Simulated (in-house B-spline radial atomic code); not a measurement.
**Fl⁵⁶⁺: excited configurations**

How much energy does it take to promote electrons of Fl⁵⁶⁺ to other shells? Each configuration is solved by itself and compared with the reference.

The numbers are computed with in-house B-spline radial atomic code version 1 (Dirac-Hartree-Fock, average of configuration, Fermi nucleus, basis-set limit), except any that are marked as measured or tabulated.

**1. The atom as given**

* element: flerovium (Z = 114)
* charge: +56
* electrons: 58
* configuration: [Kr] 4d10 4f12
* Hamiltonian: Dirac-Coulomb
* nucleus: Fermi, rms radius 6.104 fm

Outer shells as boxes (Hund's rule):

[Kr] 4d10 4f12
```
[Kr] core
4d [↑↓][↑↓][↑↓][↑↓][↑↓]
4f [↑↓][↑↓][↑↓][↑↓][↑↓][↑ ][↑ ]
```

The boxes draw the filling by Hund's rule, which heavy ions in jj coupling don't follow; these runs average over all states of the configuration.

The configuration is taken from the isoelectronic series, and need not be the lowest at this charge.

Settings of the run:

```ini
Z = 114
electrons = 58.0
configuration = [Kr] 4d10 4f12
hamiltonian = dirac
method = hf
spin_polarised = False
nucleus = fermi
rms_radius = 6.103572572549927
mass_number = 290
atomic_mass = 290.191875
speed_of_light = 137.035999084
```

This reference run was done before. Its total energy is -47641.826720 hartree, and its levels are (the highest eight at most):

```
orbital  occupation  energy (eV)  <r> (bohr)
  3d5/2           6     -9051.90      0.1079
  4s1/2           2     -5670.31      0.2182
  4p1/2           2     -5418.07      0.2132
  4p3/2           4     -4520.18      0.2524
  4d3/2           4     -4129.40      0.2421
  4d5/2           6     -3982.21      0.2523
  4f5/2     5.14286     -3491.22      0.2288
  4f7/2     6.85714     -3446.60      0.2335
```

**2. Run with [Kr] 4d9 4f13**

The settings differ from step 1 so:

```diff
@@ -2,3 +2,3 @@
 electrons = 58.0
-configuration = [Kr] 4d10 4f12
+configuration = [Kr] 4d9 4f13
 hamiltonian = dirac
```

Main fields of the result record, rounded:

```text
status: converged
iterations: 8
energy [hartree]: {"total": -47620.4489312, "kinetic": 70068.0567962, "nuclear": -127889.213955, "coulomb": 10791.467118, "exact_exchange": -590.758890572}
breit [hartree]: {"gaunt": 92.96917, "retardation": -9.222267, "frequency_dependence": -2.734149}
qed [hartree]: {"uehling": -35.33748, "wichmann_kroll": 2.253001}
recoil [hartree]: 0.04315846
orbitals [hartree, bohr; first row names the columns]:
  - ["name", "occ", "eps", "<r>"]
  - ["1s1/2", 2.0, -7520.6498, 0.009484]
  - ["2s1/2", 2.0, -1625.3174, 0.038835]
  - ["2p1/2", 2.0, -1586.684, 0.029956]
  - ["2p3/2", 4.0, -1144.3015, 0.043666]
  - ["3s1/2", 2.0, -507.58913, 0.10299]
  - ["3p1/2", 2.0, -488.7686, 0.095001]
  - ["3p3/2", 4.0, -379.88875, 0.11903]
  - ["3d3/2", 4.0, -350.68762, 0.1015]
  - ["3d5/2", 6.0, -332.53066, 0.10797]
  - ["4s1/2", 2.0, -208.18439, 0.21826]
  - ["4p1/2", 2.0, -198.88469, 0.2132]
  - ["4p3/2", 4.0, -165.92433, 0.25257]
  - ["4d3/2", 3.6, -151.70029, 0.24211]
  - ["4d5/2", 5.4, -146.30186, 0.25229]
  - ["4f5/2", 5.5714, -128.09104, 0.229]
  - ["4f7/2", 7.4286, -126.45645, 0.23366]
sum_r [bohr^k]: {"-1": 1122.907, "1": 9.375934, "2": 2.190271}
energy_minus_base [hartree]: 21.3777888
```

It took 1.2 s on 1 thread, shared host.

energy_minus_base is the energy less that of the reference run.

Radial density 4πr²n(r) and radial functions P(r) = rR(r):

```
r (bohr)      4πr²n    4d5/2   4f7/2
0.000898      74.74   0.0001  0.0000
 0.00129      104.2   0.0002  0.0000
 0.00185      138.7   0.0006  0.0000
 0.00267      174.7   0.0015  0.0000
 0.00383      202.3   0.0042  0.0000
 0.00551      211.4   0.0112  0.0001
 0.00791      197.6   0.0290  0.0005
  0.0114      176.2   0.0732  0.0020
  0.0163      180.7   0.1712  0.0071
  0.0235      216.9   0.3767  0.0247
  0.0338      225.4   0.7322  0.0789
  0.0485      190.5   1.1863  0.2261
  0.0698      209.7   1.4357  0.5677
   0.100      221.0   0.9073  1.1703
   0.144      154.7  -0.6300  1.8990
   0.207      163.3  -2.0869  2.2134
   0.298      98.05  -1.9837  1.6671
   0.428      14.34  -0.8103  0.6913
   0.615     0.3208  -0.1182  0.1202
   0.884  0.0005518  -0.0042  0.0058
```

Clear maxima of the radial density (full grid of the record): 0.0055, 0.028, 0.084, 0.21 bohr.

X-ray form factor of the spherical density:

```
sinθ/λ (1/Å)  f (electrons)
           0         58.000
         0.1         57.839
         0.2         57.359
         0.3         56.573
         0.4         55.497
         0.6         52.582
         0.8         48.865
           1         44.642
         1.4         35.851
         1.8         28.101
         2.5         19.191
           4         12.307
           6          7.604
```

**3. Run with [Kr] 4d9 4f12 7f1**

The settings differ from step 2 so:

```diff
@@ -2,3 +2,3 @@
 electrons = 58.0
-configuration = [Kr] 4d9 4f13
+configuration = [Kr] 4d9 4f12 7f1
 hamiltonian = dirac
```

Main fields:

```text
status: converged
iterations: 8
energy [hartree]: {"total": -47530.1807486, "kinetic": 69981.860238, "nuclear": -127565.330738, "coulomb": 10637.2562123, "exact_exchange": -583.966460435}
breit [hartree]: {"gaunt": 92.89592, "retardation": -9.213191, "frequency_dependence": -2.735888}
qed [hartree]: {"uehling": -35.34085, "wichmann_kroll": 2.253216}
recoil [hartree]: 0.04317288
orbitals [hartree, bohr; first row names the columns]:
  - ["name", "occ", "eps", "<r>"]
  - ["1s1/2", 2.0, -7523.5214, 0.009484]
  - ["2s1/2", 2.0, -1628.25, 0.038835]
  - ["2p1/2", 2.0, -1589.6002, 0.029957]
  - ["2p3/2", 4.0, -1147.2436, 0.043668]
  - ["3s1/2", 2.0, -510.5217, 0.10297]
  - ["3p1/2", 2.0, -491.70507, 0.09498]
  - ["3p3/2", 4.0, -382.7636, 0.11897]
  - ["3d3/2", 4.0, -353.59153, 0.10144]
  - ["3d5/2", 6.0, -335.42378, 0.10791]
  - ["4s1/2", 2.0, -210.57011, 0.21775]
  - ["4p1/2", 2.0, -201.28325, 0.21266]
  - ["4p3/2", 4.0, -168.09241, 0.25168]
  - ["4d3/2", 3.6, -153.89853, 0.24109]
  - ["4d5/2", 5.4, -148.44653, 0.25116]
  - ["4f5/2", 5.1429, -130.47115, 0.22758]
  - ["4f7/2", 6.8571, -128.81425, 0.23217]
  - ["7f5/2", 0.42857, -36.861827, 1.0554]
  - ["7f7/2", 0.57143, -36.652992, 1.0622]
sum_r [bohr^k]: {"-1": 1120.066, "1": 10.16972, "2": 3.37875}
energy_minus_base [hartree]: 111.645971
```

Wall time 1.5 s (1 thread, shared host).

**4. Run with [Kr] 4d10 4f11 5f1**

The settings differ from step 3 so:

```diff
@@ -2,3 +2,3 @@
 electrons = 58.0
-configuration = [Kr] 4d9 4f12 7f1
+configuration = [Kr] 4d10 4f11 5f1
 hamiltonian = dirac
```

Main fields:

```text
status: converged
iterations: 8
energy [hartree]: {"total": -47590.1581259, "kinetic": 70047.7405071, "nuclear": -127755.718748, "coulomb": 10703.7605005, "exact_exchange": -585.940385935}
breit [hartree]: {"gaunt": 93.04326, "retardation": -9.236883, "frequency_dependence": -2.737441}
qed [hartree]: {"uehling": -35.33833, "wichmann_kroll": 2.25306}
recoil [hartree]: 0.04319462
orbitals [hartree, bohr; first row names the columns]:
  - ["name", "occ", "eps", "<r>"]
  - ["1s1/2", 2.0, -7521.8321, 0.009484]
  - ["2s1/2", 2.0, -1626.6845, 0.038839]
  - ["2p1/2", 2.0, -1587.9904, 0.02996]
  - ["2p3/2", 4.0, -1145.7235, 0.043675]
  - ["3s1/2", 2.0, -509.37148, 0.103]
  - ["3p1/2", 2.0, -490.51568, 0.095009]
  - ["3p3/2", 4.0, -381.65173, 0.11901]
  - ["3d3/2", 4.0, -352.42169, 0.10138]
  - ["3d5/2", 6.0, -334.28087, 0.10783]
  - ["4s1/2", 2.0, -209.62359, 0.21781]
  - ["4p1/2", 2.0, -200.36233, 0.21273]
  - ["4p3/2", 4.0, -167.18288, 0.25176]
  - ["4d3/2", 4.0, -152.84049, 0.24134]
  - ["4d5/2", 6.0, -147.38984, 0.25147]
  - ["4f5/2", 4.7143, -129.55702, 0.22766]
  - ["4f7/2", 6.2857, -127.90013, 0.23226]
  - ["5f5/2", 0.42857, -75.915168, 0.45919]
  - ["5f7/2", 0.57143, -75.294079, 0.46395]
sum_r [bohr^k]: {"-1": 1121.736, "1": 9.593209, "2": 2.364783}
energy_minus_base [hartree]: 51.6685941
```

Wall time 1.3 s (1 thread, shared host).

**5. Configuration [Kr] 4d9 4f12 7d1**

The settings differ from step 4 so:

```diff
@@ -2,3 +2,3 @@
 electrons = 58.0
-configuration = [Kr] 4d10 4f11 5f1
+configuration = [Kr] 4d9 4f12 7d1
 hamiltonian = dirac
```

Main fields:

```text
status: converged
iterations: 8
energy [hartree]: {"total": -47532.9918984, "kinetic": 69985.5335435, "nuclear": -127572.754833, "coulomb": 10638.1945143, "exact_exchange": -583.965123663}
breit [hartree]: {"gaunt": 92.91067, "retardation": -9.21537, "frequency_dependence": -2.736147}
qed [hartree]: {"uehling": -35.34068, "wichmann_kroll": 2.253206}
recoil [hartree]: 0.04317701
orbitals [hartree, bohr; first row names the columns]:
  - ["name", "occ", "eps", "<r>"]
  - ["1s1/2", 2.0, -7523.4552, 0.009484]
  - ["2s1/2", 2.0, -1628.2015, 0.038836]
  - ["2p1/2", 2.0, -1589.5456, 0.029957]
  - ["2p3/2", 4.0, -1147.2003, 0.043668]
  - ["3s1/2", 2.0, -510.51151, 0.10297]
  - ["3p1/2", 2.0, -491.69165, 0.094982]
  - ["3p3/2", 4.0, -382.75501, 0.11897]
  - ["3d3/2", 4.0, -353.57907, 0.10144]
  - ["3d5/2", 6.0, -335.41347, 0.10791]
  - ["4s1/2", 2.0, -210.56299, 0.21775]
  - ["4p1/2", 2.0, -201.27658, 0.21265]
  - ["4p3/2", 4.0, -168.08237, 0.25168]
  - ["4d3/2", 3.6, -153.89063, 0.24107]
  - ["4d5/2", 5.4, -148.43826, 0.25115]
  - ["4f5/2", 5.1429, -130.46345, 0.22758]
  - ["4f7/2", 6.8571, -128.80636, 0.23217]
  - ["7d3/2", 0.4, -39.948192, 1.0223]
  - ["7d5/2", 0.6, -39.290385, 1.0402]
sum_r [bohr^k]: {"-1": 1120.131, "1": 10.14324, "2": 3.307488}
energy_minus_base [hartree]: 108.834822
```

It took 1.5 s on 1 thread, shared host.

**6. Configuration [Kr] 4d9 4f12 8g1**

The settings differ from step 5 so:

```diff
@@ -2,3 +2,3 @@
 electrons = 58.0
-configuration = [Kr] 4d9 4f12 7d1
+configuration = [Kr] 4d9 4f12 8g1
 hamiltonian = dirac
```

Main fields:

```text
status: converged
iterations: 8
energy [hartree]: {"total": -47519.7409904, "kinetic": 69971.4370602, "nuclear": -127527.534106, "coulomb": 10620.2469385, "exact_exchange": -583.890882833}
breit [hartree]: {"gaunt": 92.88714, "retardation": -9.211287, "frequency_dependence": -2.736042}
qed [hartree]: {"uehling": -35.34112, "wichmann_kroll": 2.253233}
recoil [hartree]: 0.04317232
orbitals [hartree, bohr; first row names the columns]:
  - ["name", "occ", "eps", "<r>"]
  - ["1s1/2", 2.0, -7523.8554, 0.009484]
  - ["2s1/2", 2.0, -1628.5879, 0.038835]
  - ["2p1/2", 2.0, -1589.9372, 0.029957]
  - ["2p3/2", 4.0, -1147.5815, 0.043667]
  - ["3s1/2", 2.0, -510.84238, 0.10296]
  - ["3p1/2", 2.0, -492.02849, 0.094976]
  - ["3p3/2", 4.0, -383.07514, 0.11896]
  - ["3d3/2", 4.0, -353.91108, 0.10143]
  - ["3d5/2", 6.0, -335.7407, 0.1079]
  - ["4s1/2", 2.0, -210.84443, 0.21773]
  - ["4p1/2", 2.0, -201.55927, 0.21263]
  - ["4p3/2", 4.0, -168.35844, 0.25165]
  - ["4d3/2", 3.6, -154.16785, 0.24104]
  - ["4d5/2", 5.4, -148.71356, 0.25112]
  - ["4f5/2", 5.1429, -130.74477, 0.22753]
  - ["4f7/2", 6.8571, -129.0865, 0.23212]
  - ["8g7/2", 0.44444, -26.329981, 1.4426]
  - ["8g9/2", 0.55556, -26.279668, 1.4461]
sum_r [bohr^k]: {"-1": 1119.734, "1": 10.55355, "2": 4.475082}
energy_minus_base [hartree]: 122.08573
```

Wall time 1.8 s (1 thread, shared host).

**7. The excitation energies**

| net move | configuration | energy above the reference (eV) | largest <r> (bohr) |
| --- | --- | --- | --- |
| 4d → 4f | [Kr] 4d9 4f13 | 581.72 | 0.253 |
| 4f → 5f | [Kr] 4d10 4f11 5f1 | 1405.97 | 0.464 |
| 4d → 7d | [Kr] 4d9 4f12 7d1 | 2961.55 | 1.04 |
| 4d → 7f | [Kr] 4d9 4f12 7f1 | 3038.04 | 1.06 |
| 4d → 8g | [Kr] 4d9 4f12 8g1 | 3322.12 | 1.45 |

Quantum defects of the promoted electron, δ = n − ζ/√(−2ε) with ζ = 57 and ε its orbital energy in hartree:

| promotion | δ |
| --- | --- |
| 4f → 5f | 0.363 |
| 4d → 7d | 0.591 |
| 4d → 7f | 0.351 |
| 4d → 8g | 0.141 |

What this shows: The lowest of them is 4d → 4f at 581.72 eV and the highest 4d → 8g at 3322.12 eV. Two partly filled shells share a symmetry and can mix in the average, which may lower the energy, for: 4f → 5f; 4d → 7d; 4d → 7f. These are averages over configurations, without correlation, not spectroscopic levels.
